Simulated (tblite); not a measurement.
# C2H4F2Se (SMILES FC[Se]CF) at IPEA1-xTB

What is the energy change on altering one bond length of C2H4F2Se at IPEA1-xTB? The job is set up through a Python script.

Program for the calculation: tblite 0.8.0.

9 further runs of the same task are left out: 9 set aside as unsound or not needed.

## (1) The structure to begin with

C2H4F2Se: 9 atoms, total charge 0, spin state singlet. As SMILES, `FC[Se]CF`. Geometry: a GFN2-xTB relaxation, a rough one for these elements and not checked as a minimum. This is one conformer, not always the lowest.

Bond lengths: F1–C2 1.356 Å, C2–Se3 1.967 Å, Se3–C4 1.967 Å, C4–F5 1.357 Å, C2–H6 1.094 Å, C2–H7 1.093 Å, C4–H8 1.093 Å, C4–H9 1.094 Å. Some angles: F1–C2–Se3 110.2°, C2–Se3–C4 95.0°, Se3–C4–F5 110.2°, F1–C2–H6 108.3°, F1–C2–H7 108.7°, Se3–C2–H6 109.1°, Se3–C2–H7 108.6°, Se3–C4–H8 108.6°, Se3–C4–H9 109.1°, F5–C4–H8 108.7°.

## (2) The response to a field at IPEA1-xTB

run.py

```python
# IPEA1-xTB finite-field polarizability
import json
import numpy as np
from tblite.interface import Calculator
from tblite.library import ffi
from tblite.interface import symbols_to_numbers

geometry = """
F     -0.982510     0.507500     1.641500
C     -0.019640     1.126780     0.914040
Se     1.325920    -0.177390     0.316650
C      0.108370    -1.138840    -0.893020
F     -0.245870    -0.341940    -1.932220
H     -0.489800     1.582740     0.037960
H      0.473020     1.870410     1.545120
H      0.628430    -2.016440    -1.284970
H     -0.797910    -1.412820    -0.345050
"""
lines = [l.split() for l in geometry.strip().splitlines()]
symbols = [l[0] for l in lines]
numbers = np.array(symbols_to_numbers(symbols))
positions = np.array([l[1:4] for l in lines], float) / 0.52917721

def dipole(field):
    calculator = Calculator("IPEA1-xTB", numbers, positions, charge=0, uhf=0)
    calculator.set("verbosity", 0)
    calculator.set("mixer-damping", 0.2)
    calculator.set("accuracy", 0.01)
    calculator.add("electric-field", ffi.new("double[3]", list(field)))
    return calculator.singlepoint()

F = 0.0005  # field step, atomic units
sp = dipole([0.0, 0.0, 0.0])
alpha = np.array([(dipole(F * v).get('dipole') - dipole(-F * v).get('dipole')) / (2 * F) for v in np.eye(3)])
print(f"E = {sp.get('energy'):.8f} Eh")
print("polarizability tensor (bohr^3)")
for row in alpha:
    print("".join(f"{v:12.4f}" for v in row))
w = np.linalg.eigvalsh((alpha + alpha.T) / 2)
print("principal values", np.round(w, 3), " isotropic %.3f" % w.mean())
out = {k: np.asarray(sp.get(k)).tolist() for k in ("energy", "gradient", "charges", "dipole", "orbital-energies", "orbital-occupations")}
out.update(symbols=symbols, positions=(positions * 0.529177210903).tolist(), alpha=alpha.tolist())
json.dump(out, open("results.json", "w"))
```

Run with:

```console
$ python run.py
```

The program printed:

```text
E = -21.40373864 Eh
polarizability tensor (bohr^3)
     50.6722     -2.2124      1.0146
     -2.2124     53.7478     10.7124
      1.0146     10.7125     52.9934
principal values [42.053 51.211 64.149]  isotropic 52.471
```

It took 0.24 s on 1 thread of Intel Xeon Platinum 8259CL at 2.50GHz (Skylake/Cascade Lake), shared host.

## (3) The distorted shape, same level

run.py: that of step 2 with these lines changed.

```diff
@@ -1,2 +1 @@
-# IPEA1-xTB finite-field polarizability
 import json
@@ -16,3 +15,3 @@
 H      0.628430    -2.016440    -1.284970
-H     -0.797910    -1.412820    -0.345050
+H     -1.160008    -1.522287    -0.126112
 """
@@ -24,8 +23,8 @@
 def dipole(field):
-    calculator = Calculator("IPEA1-xTB", numbers, positions, charge=0, uhf=0)
-    calculator.set("verbosity", 0)
-    calculator.set("mixer-damping", 0.2)
-    calculator.set("accuracy", 0.01)
-    calculator.add("electric-field", ffi.new("double[3]", list(field)))
-    return calculator.singlepoint()
+    calc = Calculator("IPEA1-xTB", numbers, positions, charge=0, uhf=0)
+    calc.set("verbosity", 0)
+    calc.set("accuracy", 0.01)
+    calc.set("mixer-damping", 0.2)
+    calc.add("electric-field", ffi.new("double[3]", list(field)))
+    return calc.singlepoint()
```

Run with:

```console
$ python run.py
```

The program printed:

```text
E = -21.32294389 Eh
polarizability tensor (bohr^3)
     58.6792      2.2768     -1.1242
      2.2768     56.3032      9.6797
     -1.1242      9.6798     54.6833
principal values [45.357 58.97  65.338]  isotropic 56.555
```

Run time: 0.24 s. Hardware: 1 thread of Intel Xeon Platinum 8259CL at 2.50GHz (Skylake/Cascade Lake), shared host.

## (4) What came out

Level: IPEA1-xTB.

| quantity | value |
| --- | --- |
| first shape: total energy | -21.40374 Eh |
| first shape: dipole moment | 0.89 D |
| first shape: HOMO energy | -11.40 eV |
| first shape: LUMO energy | -6.56 eV |
| first shape: HOMO–LUMO gap | 4.84 eV |
| first shape: largest force on an atom | 0.689 eV/Å |
| first shape: mean static polarisability | 52.5 bohr³ |
| distorted shape: total energy | -21.32294 Eh |
| distorted shape: dipole moment | 1.26 D |
| distorted shape: HOMO energy | -11.42 eV |
| distorted shape: LUMO energy | -6.83 eV |
| distorted shape: HOMO–LUMO gap | 4.58 eV |
| distorted shape: largest force on an atom | 6.568 eV/Å |
| distorted shape: mean static polarisability | 56.6 bohr³ |
| energy change with the C4–H9 bond stretched from 1.094 to 1.531 Å | 2.199 eV |

In words: With the C4–H9 bond stretched from 1.094 to 1.531 Å the energy rises by 2.20 eV (51 kcal/mol). The first shape isn't relaxed at this level, so the change isn't measured from a minimum. The largest force (first shape) is 0.69 eV/Å: the shape isn't a stationary point for this species at this level. Mulliken charges (first shape) run from -0.19 on F5 to +0.09 on C2. Mulliken charges (distorted shape) run from -0.19 on F1 to +0.09 on C4.
